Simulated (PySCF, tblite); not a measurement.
# C₆H₅BCl₂: Lewis adducts, NMR shifts, part 2 of 3

tblite 0.8.0 and PySCF 2.14.0. Atoms count from 0. The steps go on from the part before.

## 12. Optimising the geometry with GFN2-xTB

This step treats C₆H₅BCl₂F−, `F[B-](Cl)(Cl)c1ccccc1`.

What the job is given:

```
{"job": {"kind": "relax", "xc": "GFN2-xTB", "basis": "xTB"}, "charge": -1, "multiplicity": 1}
Cl     2.832700    -2.282700     0.133700
B      2.270500    -0.628400    -0.236500
Cl     3.531400     0.501100    -0.724300
C      0.796600    -0.207800    -0.099300
C      0.383600     1.091800    -0.342900
C     -0.958200     1.468700    -0.239600
C     -1.898200     0.537500     0.160000
C     -1.502000    -0.772000     0.453600
C     -0.169400    -1.158900     0.323600
H      1.119700     1.830400    -0.663200
H     -1.255500     2.494000    -0.454200
H     -2.955500     0.818100     0.268800
H     -2.269400    -1.513700     0.779000
H      0.127500    -2.182100     0.533700
F      2.686900    -0.150000     1.128700
```

What it wrote:

```text
step      E/eV     max force
  0    -836.40950    5.488
  1    -837.35200    3.594
  2    -838.19501    1.915
  3    -838.36531    0.987
  4    -838.42256    0.808
  5    -838.48125    0.780
  6    -838.52293    0.615
  7    -838.55794    0.520
  8    -838.57778    0.308
  9    -838.58628    0.229
 10    -838.59224    0.186
 11    -838.59707    0.213
 12    -838.60204    0.216
 13    -838.60597    0.237
 14    -838.61023    0.277
 15    -838.61520    0.216
 16    -838.62002    0.194
 17    -838.62407    0.164
 18    -838.62739    0.195
 19    -838.62988    0.163
 20    -838.63152    0.079
 21    -838.63264    0.075
 22    -838.63391    0.132
 23    -838.63611    0.210
 24    -838.63960    0.239
 25    -838.64377    0.173
 26    -838.64715    0.128
 27    -838.64921    0.089
 28    -838.65062    0.111
 29    -838.65198    0.097
 30    -838.65329    0.096
 31    -838.65449    0.097
 32    -838.65564    0.082
 33    -838.65663    0.087
 34    -838.65726    0.065
 35    -838.65759    0.056
 36    -838.65780    0.039
 37    -838.65796    0.029
 38    -838.65804    0.019
 39    -838.65807    0.013
 40    -838.65809    0.009
```

Relaxation path: (not every step is listed)

| step | energy from step 0 (eV) | largest force (eV/Å) |
| --- | --- | --- |
| 0 | 0.0000 | 5.4877 |
| 1 | -0.9425 | 3.5942 |
| 2 | -1.7855 | 1.9151 |
| 3 | -1.9558 | 0.9869 |
| 4 | -2.0131 | 0.8082 |
| 5 | -2.0718 | 0.7799 |
| 6 | -2.1134 | 0.6149 |
| 7 | -2.1484 | 0.5199 |
| 8 | -2.1683 | 0.3085 |
| 10 | -2.1827 | 0.1859 |
| 12 | -2.1925 | 0.2162 |
| 14 | -2.2007 | 0.2771 |
| 16 | -2.2105 | 0.1941 |
| 18 | -2.2179 | 0.1950 |
| 20 | -2.2220 | 0.0794 |
| 22 | -2.2244 | 0.1323 |
| 24 | -2.2301 | 0.2392 |
| 26 | -2.2377 | 0.1275 |
| 28 | -2.2411 | 0.1112 |
| 30 | -2.2438 | 0.0956 |
| 32 | -2.2461 | 0.0823 |
| 34 | -2.2478 | 0.0647 |
| 35 | -2.2481 | 0.0555 |
| 36 | -2.2483 | 0.0393 |
| 37 | -2.2485 | 0.0285 |
| 38 | -2.2485 | 0.0188 |
| 39 | -2.2486 | 0.0132 |
| 40 | -2.2486 | 0.0094 |

Close pairs (by a distance rule), those that changed most:

| bond | before (Å) | after (Å) | change (Å) |
| --- | --- | --- | --- |
| B1–Cl2 | 1.762 | 1.883 | +0.121 |
| B1–F14 | 1.505 | 1.386 | -0.119 |
| Cl0–B1 | 1.786 | 1.881 | +0.095 |
| B1–C3 | 1.539 | 1.619 | +0.080 |
| C7–H12 | 1.116 | 1.084 | -0.032 |
| C3–C8 | 1.420 | 1.393 | -0.027 |
| C6–H11 | 1.099 | 1.084 | -0.016 |
| C6–C7 | 1.399 | 1.384 | -0.015 |

The final coordinates are the input of the step that follows.

## 13. Harmonic vibrations with GFN2-xTB

What the job is given:

```
{"job": {"kind": "ir", "xc": "GFN2-xTB", "basis": "xTB"}, "charge": -1, "multiplicity": 1}
Cl     2.670550    -2.351684    -0.189536
B      2.386671    -0.522666     0.146297
Cl     3.340100     0.443987    -1.157749
C      0.810288    -0.161531     0.080775
C      0.378520     1.119821    -0.254456
C     -0.964392     1.452457    -0.260599
C     -1.916609     0.504878     0.073157
C     -1.510527    -0.774333     0.411409
C     -0.165150    -1.097299     0.416435
H      1.115298     1.864402    -0.521783
H     -1.271882     2.456942    -0.526207
H     -2.969375     0.761752     0.068189
H     -2.247980    -1.523542     0.673875
H      0.144174    -2.099180     0.679350
F      2.941099    -0.228012     1.382160
```

What it wrote:

```text
mode    cm-1     km/mol
  1     -19.3      0.00
  2      92.1      0.49
  3     123.3      0.14
  4     190.8      2.72
  5     242.6      8.03
  6     250.5      3.15
  7     274.6      2.18
  8     292.7      0.74
  9     358.8      0.03
 10     379.6      1.04
 11     491.4      1.07
 12     582.8     29.11
 13     588.8     40.42
 14     609.9     87.66
 15     672.9      5.40
 16     739.8     36.64
 17     774.8     96.86
 18     878.7      0.00
 19     896.8      0.50
 20     927.3      0.61
 21     930.7      0.02
 22     943.5    149.26
 23     989.2     54.26
 24    1088.6      1.59
 25    1121.9      0.77
 26    1169.1     45.98
 27    1184.9      0.08
 28    1210.5     17.57
 29    1291.6      1.91
 30    1312.1      1.83
 31    1427.2      1.17
 32    1472.6      0.87
 33    1580.4      2.19
 34    1599.8      1.41
 35    3021.4      6.13
 36    3030.5    113.10
 37    3042.9    196.09
 38    3074.5     64.48
 39    3076.1     13.63
ZPE 250.946  H(298)-E 279.054  G(298)-E 157.174 kJ/mol  S 408.79 J/(mol K)
```

The strongest bands and the atoms that carry them (share of the mass-weighted mode):

| cm⁻¹ | km/mol | atoms |
| --- | --- | --- |
| 610 | 87.7 | B1 66 % |
| 775 | 96.9 | B1 51 % |
| 944 | 149.3 | B1 47 %, F14 21 % |
| 989 | 54.3 | C8 26 %, C4 25 %, B1 19 %, C6 13 % |
| 1169 | 46.0 | C3 44 %, B1 11 % |
| 3030 | 113.1 | H10 46 %, H12 45 % |
| 3043 | 196.1 | H11 40 %, H12 25 %, H10 24 % |
| 3074 | 64.5 | H9 72 %, H13 19 % |

## 14. Geometry optimisation at PBE0-D3(BJ)/ma-def2-SVP

This step treats C₆H₅BCl₂F−, `F[B-](Cl)(Cl)c1ccccc1`.

The job, as its differences from that of step 13:

```diff
@@ -1,2 +1,2 @@
-{"job": {"kind": "ir", "xc": "GFN2-xTB", "basis": "xTB"}, "charge": -1, "multiplicity": 1}
+{"job": {"xc": "PBE0", "basis": "ma-def2-SVP", "d3": "d3bj", "grid": 1, "kind": "geom"}, "charge": -1, "multiplicity": 1}
 Cl     2.670550    -2.351684    -0.189536
```

What it wrote:

```text
step   0  E = -1275.76250654  max force = 0.011234
step   1  E = -1275.76438769  max force = 0.002099
step   2  E = -1275.76443873  max force = 0.000315
step   3  E = -1275.76444337  max force = 0.000141
optimisation converged
```

Run time: 77 s. Hardware: 1 thread of Arm Neoverse V2, shared host; peak memory 0.96 GiB.

Step by step:

| step | energy from step 0 (eV) | largest force component (eV/Å) |
| --- | --- | --- |
| 0 | 0.0000 | 0.5777 |
| 1 | -0.0512 | 0.1079 |
| 2 | -0.0526 | 0.0162 |
| 3 | -0.0527 | 0.0073 |

Distances of close pairs at the start and the end, largest changes first:

| bond | before (Å) | after (Å) | change (Å) |
| --- | --- | --- | --- |
| B1–Cl2 | 1.883 | 1.913 | +0.031 |
| Cl0–B1 | 1.881 | 1.911 | +0.030 |
| C7–C8 | 1.384 | 1.396 | +0.013 |
| C4–H9 | 1.081 | 1.094 | +0.013 |
| C8–H13 | 1.081 | 1.094 | +0.013 |
| C4–C5 | 1.384 | 1.396 | +0.012 |
| C5–C6 | 1.384 | 1.396 | +0.012 |
| C6–C7 | 1.384 | 1.395 | +0.011 |

The end geometry stands in the next job.

| at the end point | value |
| --- | --- |
| rotational constants (GHz, main isotopes) | 1.560, 0.671, 0.540 |

## 15. Single point (C6H5BCl2F−): wB97X-D3(BJ)/ma-def2-SVP

Geometry: PBE0-D3(BJ)/ma-def2-SVP.

What the job is given:

```
{"job": {"kind": "sp", "xc": "wB97X", "basis": "ma-def2-SVP", "d3": "d3bj", "grid": 2}, "charge": -1, "multiplicity": 1}
Cl     2.736172    -2.361331    -0.074687
B      2.402961    -0.499268     0.195966
Cl     3.400089     0.451524    -1.131333
C      0.823866    -0.165378     0.074279
C      0.379800     1.119894    -0.274990
C     -0.975764     1.452151    -0.292498
C     -1.936528     0.496011     0.041413
C     -1.521075    -0.789913     0.389347
C     -0.161627    -1.108740     0.402817
H      1.124569     1.871348    -0.551945
H     -1.285481     2.463877    -0.573318
H     -3.000872     0.750148     0.025946
H     -2.262131    -1.553035     0.647947
H      0.154747    -2.122362     0.664189
F      2.907043    -0.148620     1.443709
```

What it wrote:

```text
coarse grid: 15040 points
cycle   1  E = -1276.3777264031  dE =  1.564e+00  |g| = 6.009e-01  |ddm| = 8.197e+00
cycle   2  E = -1276.4261207015  dE = -4.839e-02  |g| = 5.502e-01  |ddm| = 5.500e+00
cycle   3  E = -1276.4746529593  dE = -4.853e-02  |g| = 7.567e-02  |ddm| = 2.361e+00
cycle   4  E = -1276.4759112118  dE = -1.258e-03  |g| = 3.039e-02  |ddm| = 3.386e-01
cycle   5  E = -1276.4761642222  dE = -2.530e-04  |g| = 5.706e-03  |ddm| = 1.649e-01
cycle   6  E = -1276.4761753095  dE = -1.109e-05  |g| = 2.146e-03  |ddm| = 4.055e-02
cycle   7  E = -1276.4761773344  dE = -2.025e-06  |g| = 9.263e-04  |ddm| = 2.176e-02
final grid: 140416 points
cycle   8  E = -1276.6100948768  dE = -2.721e-05  |g| = 5.924e-03  |ddm| = 2.030e-01
cycle   9  E = -1276.6100956532  dE = -7.765e-07  |g| = 5.914e-03  |ddm| = 2.230e-02
cycle  10  E = -1276.6101009904  dE = -5.337e-06  |g| = 4.585e-04  |ddm| = 1.652e-02
cycle  11  E = -1276.6101010410  dE = -5.063e-08  |g| = 1.408e-04  |ddm| = 2.133e-03
cycle  12  E = -1276.6101010478  dE = -6.761e-09  |g| = 4.093e-05  |ddm| = 1.279e-03
converged SCF energy = -1276.6101010478
```

Run time: 15 s. Hardware: 1 thread of Arm Neoverse V2, shared host; peak memory 1 GiB.

## 16. Single point (C₆H₅BCl₂F−): wB97X-D3(BJ)/ma-def2-SVP in dichloromethane

Geometry: PBE0-D3(BJ)/ma-def2-SVP.

The job, as its differences from that of step 15:

```diff
@@ -1,2 +1,2 @@
-{"job": {"kind": "sp", "xc": "wB97X", "basis": "ma-def2-SVP", "d3": "d3bj", "grid": 2}, "charge": -1, "multiplicity": 1}
+{"job": {"kind": "sp", "xc": "wB97X", "basis": "ma-def2-SVP", "d3": "d3bj", "grid": 2, "solvent": "dichloromethane"}, "charge": -1, "multiplicity": 1}
 Cl     2.736172    -2.361331    -0.074687
```

What it wrote:

```text
final grid: 140416 points
cycle   1  E = -1276.6824822501  dE = -2.190e-03  |g| = 3.192e-02  |ddm| = 3.054e+00
cycle   2  E = -1276.6827119168  dE = -2.297e-04  |g| = 2.385e-02  |ddm| = 6.939e-01
cycle   3  E = -1276.6828825272  dE = -1.706e-04  |g| = 5.484e-03  |ddm| = 7.340e-02
cycle   4  E = -1276.6828983800  dE = -1.585e-05  |g| = 1.676e-03  |ddm| = 8.123e-02
cycle   5  E = -1276.6828999824  dE = -1.602e-06  |g| = 4.363e-04  |ddm| = 2.177e-02
cycle   6  E = -1276.6829000566  dE = -7.427e-08  |g| = 2.008e-04  |ddm| = 5.271e-03
cycle   7  E = -1276.6829000697  dE = -1.311e-08  |g| = 5.463e-05  |ddm| = 3.227e-03
cycle   8  E = -1276.6829000709  dE = -1.193e-09  |g| = 1.507e-05  |ddm| = 6.349e-04
converged SCF energy = -1276.6829000709
```

Wall time 15 s (1 thread of Arm Neoverse V2, shared host); peak memory 1.3 GiB.

## 17. Relaxing the molecule with GFN2-xTB

This step treats C7H8BCl2−, `C[B-](Cl)(Cl)c1ccccc1`.

What the job is given:

```
{"job": {"kind": "relax", "xc": "GFN2-xTB", "basis": "xTB"}, "charge": -1, "multiplicity": 1}
Cl     2.832700    -2.282700     0.133700
B      2.270500    -0.628400    -0.236500
Cl     3.531400     0.501100    -0.724300
C      0.796600    -0.207800    -0.099300
C      0.383600     1.091800    -0.342900
C     -0.958200     1.468700    -0.239600
C     -1.898200     0.537500     0.160000
C     -1.502000    -0.772000     0.453600
C     -0.169400    -1.158900     0.323600
H      1.119700     1.830400    -0.663200
H     -1.255500     2.494000    -0.454200
H     -2.955500     0.818100     0.268800
H     -2.269400    -1.513700     0.779000
H      0.127500    -2.182100     0.533700
C      2.733800    -0.096600     1.280900
H      3.607500     0.573500     1.219400
H      1.907400     0.439200     1.774700
H      3.023200    -0.988900     1.916600
```

What it wrote:

```text
step      E/eV     max force
  0    -804.98269    7.313
  1    -806.24692    4.284
  2    -807.30037    1.559
  3    -807.53910    1.105
  4    -807.67998    1.070
  5    -807.82754    1.112
  6    -807.92949    1.016
  7    -808.00656    0.713
  8    -808.04848    0.733
  9    -808.07132    0.646
 10    -808.08597    0.315
 11    -808.09238    0.192
 12    -808.09804    0.184
 13    -808.10191    0.208
 14    -808.10464    0.155
 15    -808.10714    0.169
 16    -808.10983    0.174
 17    -808.11312    0.218
 18    -808.11661    0.242
 19    -808.11945    0.176
 20    -808.12140    0.114
 21    -808.12294    0.096
 22    -808.12463    0.141
 23    -808.12675    0.180
 24    -808.12932    0.165
 25    -808.13235    0.132
 26    -808.13573    0.116
 27    -808.13890    0.157
 28    -808.14135    0.151
 29    -808.14319    0.099
 30    -808.14472    0.086
 31    -808.14616    0.117
 32    -808.14751    0.126
 33    -808.14880    0.102
 34    -808.15028    0.098
 35    -808.15220    0.125
 36    -808.15455    0.191
 37    -808.15707    0.203
 38    -808.15955    0.152
 39    -808.16188    0.117
 40    -808.16391    0.108
 41    -808.16548    0.111
 42    -808.16669    0.078
 43    -808.16789    0.085
 44    -808.16916    0.084
 45    -808.17019    0.072
 46    -808.17091    0.074
 47    -808.17149    0.060
 48    -808.17207    0.050
 49    -808.17257    0.050
 50    -808.17287    0.059
 51    -808.17305    0.054
 52    -808.17327    0.048
 53    -808.17376    0.046
 54    -808.17424    0.052
 55    -808.17473    0.068
 56    -808.17523    0.075
 57    -808.17603    0.077
 58    -808.17766    0.119
 59    -808.18010    0.151
 60    -808.18312    0.122
 61    -808.18654    0.226
 62    -808.18746    0.209
 63    -808.19143    0.143
 64    -808.19423    0.193
 65    -808.19879    0.247
 66    -808.20299    0.211
 67    -808.20745    0.140
 68    -808.20705    0.321
 69    -808.21002    0.073
 70    -808.21093    0.072
 71    -808.21269    0.135
 72    -808.21415    0.144
 73    -808.21570    0.110
 74    -808.21693    0.082
 75    -808.21782    0.049
 76    -808.21836    0.048
 77    -808.21884    0.075
 78    -808.21915    0.098
 79    -808.21991    0.050
 80    -808.22042    0.034
 81    -808.22072    0.035
 82    -808.22092    0.031
 83    -808.22113    0.027
 84    -808.22126    0.020
 85    -808.22133    0.019
 86    -808.22139    0.018
 87    -808.22147    0.021
 88    -808.22152    0.019
 89    -808.22156    0.016
 90    -808.22159    0.013
 91    -808.22161    0.010
 92    -808.22163    0.008
```

Step by step: (not every step is listed)

| step | energy from step 0 (eV) | largest force (eV/Å) |
| --- | --- | --- |
| 0 | 0.0000 | 7.3126 |
| 1 | -1.2642 | 4.2844 |
| 2 | -2.3177 | 1.5586 |
| 3 | -2.5564 | 1.1045 |
| 4 | -2.6973 | 1.0696 |
| 5 | -2.8448 | 1.1117 |
| 6 | -2.9468 | 1.0155 |
| 7 | -3.0239 | 0.7129 |
| 8 | -3.0658 | 0.7328 |
| 15 | -3.1244 | 0.1694 |
| 22 | -3.1419 | 0.1411 |
| 29 | -3.1605 | 0.0990 |
| 36 | -3.1719 | 0.1907 |
| 43 | -3.1852 | 0.0850 |
| 50 | -3.1902 | 0.0587 |
| 57 | -3.1933 | 0.0768 |
| 64 | -3.2115 | 0.1933 |
| 71 | -3.2300 | 0.1352 |
| 78 | -3.2365 | 0.0977 |
| 85 | -3.2386 | 0.0193 |
| 87 | -3.2388 | 0.0208 |
| 88 | -3.2388 | 0.0193 |
| 89 | -3.2389 | 0.0157 |
| 90 | -3.2389 | 0.0131 |
| 91 | -3.2389 | 0.0102 |
| 92 | -3.2389 | 0.0081 |

Distances of close pairs at the start and the end, largest changes first:

| bond | before (Å) | after (Å) | change (Å) |
| --- | --- | --- | --- |
| B1–Cl2 | 1.762 | 1.885 | +0.123 |
| Cl0–B1 | 1.786 | 1.882 | +0.096 |
| B1–C3 | 1.539 | 1.611 | +0.072 |
| B1–C14 | 1.673 | 1.628 | -0.046 |
| C14–H17 | 1.133 | 1.091 | -0.043 |
| C7–H12 | 1.116 | 1.084 | -0.032 |
| C3–C8 | 1.420 | 1.394 | -0.026 |
| C6–H11 | 1.099 | 1.084 | -0.015 |

The next job starts from the end point, and lists it.

## 18. Vibrational analysis with GFN2-xTB

What the job is given:

```
{"job": {"kind": "ir", "xc": "GFN2-xTB", "basis": "xTB"}, "charge": -1, "multiplicity": 1}
Cl     2.672908    -2.249150    -0.337278
B      2.345686    -0.441478     0.073787
Cl     3.238128     0.585500    -1.230652
C      0.764304    -0.137872     0.015460
C      0.281659     1.131278    -0.299867
C     -1.070484     1.421094    -0.289757
C     -1.989613     0.442405     0.047420
C     -1.536028    -0.825271     0.369022
C     -0.181394    -1.104414     0.353001
H      0.988793     1.903298    -0.571186
H     -1.411738     2.417189    -0.547403
H     -3.050405     0.665546     0.055997
H     -2.244821    -1.601767     0.632983
H      0.159024    -2.101452     0.597371
C      2.978670    -0.107424     1.535799
H      4.047972    -0.313594     1.576545
H      2.834488     0.943025     1.790500
H      2.498667    -0.703840     2.312547
```

What it wrote:

```text
mode    cm-1     km/mol
  1      12.0      0.07
  2      89.9      0.77
  3     124.9      0.10
  4     165.1      0.00
  5     192.6      3.01
  6     218.7      3.56
  7     219.0      1.93
  8     265.0      0.71
  9     280.6      0.01
 10     358.9      0.02
 11     381.4      0.94
 12     494.2      3.88
 13     544.5     30.62
 14     558.6     12.46
 15     592.6      2.08
 16     669.7      2.99
 17     730.7      5.68
 18     739.7     14.77
 19     877.2      0.00
 20     890.6      5.49
 21     918.1     74.94
 22     920.0     59.81
 23     926.1      0.23
 24     930.8      0.12
 25     947.0     36.89
 26     994.1     30.66
 27    1089.4      1.29
 28    1122.2      1.20
 29    1171.6     20.12
 30    1184.7      0.07
 31    1211.9     13.75
 32    1292.6      1.59
 33    1315.1      2.70
 34    1386.4      4.52
 35    1427.3      0.40
 36    1473.5      0.04
 37    1517.7      0.07
 38    1518.7      0.07
 39    1578.3      1.78
 40    1599.1      8.26
 41    2983.5     81.47
 42    2989.9     58.04
 43    3005.2     34.06
 44    3014.2      5.17
 45    3023.1    128.15
 46    3036.6    226.36
 47    3067.6     86.25
 48    3069.4      6.63
ZPE 341.651  H(298)-E 372.181  G(298)-E 245.390 kJ/mol  S 425.26 J/(mol K)
```

Which atoms move in the most intense modes:

| cm⁻¹ | km/mol | atoms |
| --- | --- | --- |
| 918 | 74.9 | H17 35 %, H16 24 %, C14 20 %, B1 16 % |
| 920 | 59.8 | B1 46 %, C14 20 %, H16 15 % |
| 947 | 36.9 | H15 19 %, B1 18 %, C14 11 % |
| 2984 | 81.5 | H17 56 %, H16 35 % |
| 2990 | 58.0 | H16 43 %, H15 26 %, H17 23 % |
| 3023 | 128.2 | H12 45 %, H10 45 % |
| 3037 | 226.4 | H11 42 %, H12 23 %, H10 23 % |
| 3068 | 86.2 | H9 49 %, H13 41 % |

## 19. Optimising the geometry at PBE0-D3(BJ)/ma-def2-SVP

This step treats C7H8BCl2−, `C[B-](Cl)(Cl)c1ccccc1`.

The job, as its differences from that of step 18:

```diff
@@ -1,2 +1,2 @@
-{"job": {"kind": "ir", "xc": "GFN2-xTB", "basis": "xTB"}, "charge": -1, "multiplicity": 1}
+{"job": {"xc": "PBE0", "basis": "ma-def2-SVP", "d3": "d3bj", "grid": 1, "kind": "geom"}, "charge": -1, "multiplicity": 1}
 Cl     2.672908    -2.249150    -0.337278
```

What it wrote:

```text
step   0  E = -1215.86728163  max force = 0.012992
step   1  E = -1215.86992292  max force = 0.002743
step   2  E = -1215.86997732  max force = 0.000217
step   3  E = -1215.86997690  max force = 0.000090
optimisation converged
```

It took 94 s on 1 thread of Arm Neoverse V2, shared host; peak memory 1.1 GiB.

The steps of the relaxation:

| step | energy from step 0 (eV) | largest force component (eV/Å) |
| --- | --- | --- |
| 0 | 0.0000 | 0.6681 |
| 1 | -0.0719 | 0.1411 |
| 2 | -0.0734 | 0.0112 |
| 3 | -0.0733 | 0.0046 |

Close pairs (by a distance rule), those that changed most:

| bond | before (Å) | after (Å) | change (Å) |
| --- | --- | --- | --- |
| Cl0–B1 | 1.882 | 1.925 | +0.042 |
| B1–Cl2 | 1.885 | 1.926 | +0.041 |
| B1–C14 | 1.628 | 1.610 | -0.018 |
| C14–H16 | 1.090 | 1.104 | +0.013 |
| C14–H17 | 1.091 | 1.104 | +0.013 |
| C4–C5 | 1.383 | 1.396 | +0.013 |
| C7–C8 | 1.383 | 1.396 | +0.013 |
| C14–H15 | 1.090 | 1.102 | +0.013 |

The final coordinates are the input of the step that follows.

| at the end point | value |
| --- | --- |
| rotational constants (GHz, main isotopes) | 1.514, 0.668, 0.541 |

## 20. Single point (C₇H₈BCl₂−): wB97X-D3(BJ)/ma-def2-SVP

Geometry: PBE0-D3(BJ)/ma-def2-SVP.

What the job is given:

```
{"job": {"kind": "sp", "xc": "wB97X", "basis": "ma-def2-SVP", "d3": "d3bj", "grid": 2}, "charge": -1, "multiplicity": 1}
Cl     2.715440    -2.295537    -0.284400
B      2.365349    -0.441557     0.095319
Cl     3.305832     0.584105    -1.235885
C      0.777948    -0.146019    -0.002333
C      0.287838     1.130564    -0.326395
C     -1.075778     1.428561    -0.303333
C     -2.004340     0.447112     0.047938
C     -1.545225    -0.830402     0.372563
C     -0.178476    -1.114536     0.345533
H      1.004371     1.903848    -0.618400
H     -1.417667     2.434545    -0.567991
H     -3.074814     0.674238     0.063440
H     -2.258888    -1.615634     0.642822
H      0.168478    -2.123420     0.586845
C      2.973249    -0.087652     1.543728
H      4.055722    -0.292023     1.585769
H      2.813815     0.978223     1.782364
H      2.478521    -0.686246     2.328207
```

What it wrote:

```text
coarse grid: 16896 points
cycle   1  E = -1216.4955768703  dE =  1.522e+00  |g| = 4.344e-01  |ddm| = 8.661e+00
cycle   2  E = -1216.5534883106  dE = -5.791e-02  |g| = 2.458e-01  |ddm| = 4.194e+00
cycle   3  E = -1216.5679208660  dE = -1.443e-02  |g| = 4.745e-02  |ddm| = 1.152e+00
cycle   4  E = -1216.5685389795  dE = -6.181e-04  |g| = 3.278e-02  |ddm| = 3.031e-01
cycle   5  E = -1216.5688369456  dE = -2.980e-04  |g| = 4.653e-03  |ddm| = 1.397e-01
cycle   6  E = -1216.5688471260  dE = -1.018e-05  |g| = 1.790e-03  |ddm| = 4.264e-02
cycle   7  E = -1216.5688486277  dE = -1.502e-06  |g| = 5.184e-04  |ddm| = 2.096e-02
final grid: 156136 points
cycle   8  E = -1216.6935257202  dE = -2.531e-05  |g| = 2.855e-03  |ddm| = 1.210e-01
cycle   9  E = -1216.6935272803  dE = -1.560e-06  |g| = 1.592e-03  |ddm| = 1.698e-02
cycle  10  E = -1216.6935278900  dE = -6.097e-07  |g| = 2.097e-04  |ddm| = 9.349e-03
cycle  11  E = -1216.6935279014  dE = -1.148e-08  |g| = 1.124e-04  |ddm| = 2.589e-03
cycle  12  E = -1216.6935279050  dE = -3.580e-09  |g| = 2.581e-05  |ddm| = 9.750e-04
converged SCF energy = -1216.6935279050
```

Run time: 18 s. Hardware: 1 thread of Arm Neoverse V2, shared host; peak memory 1.1 GiB.

(Continued in part 3 of 3.)
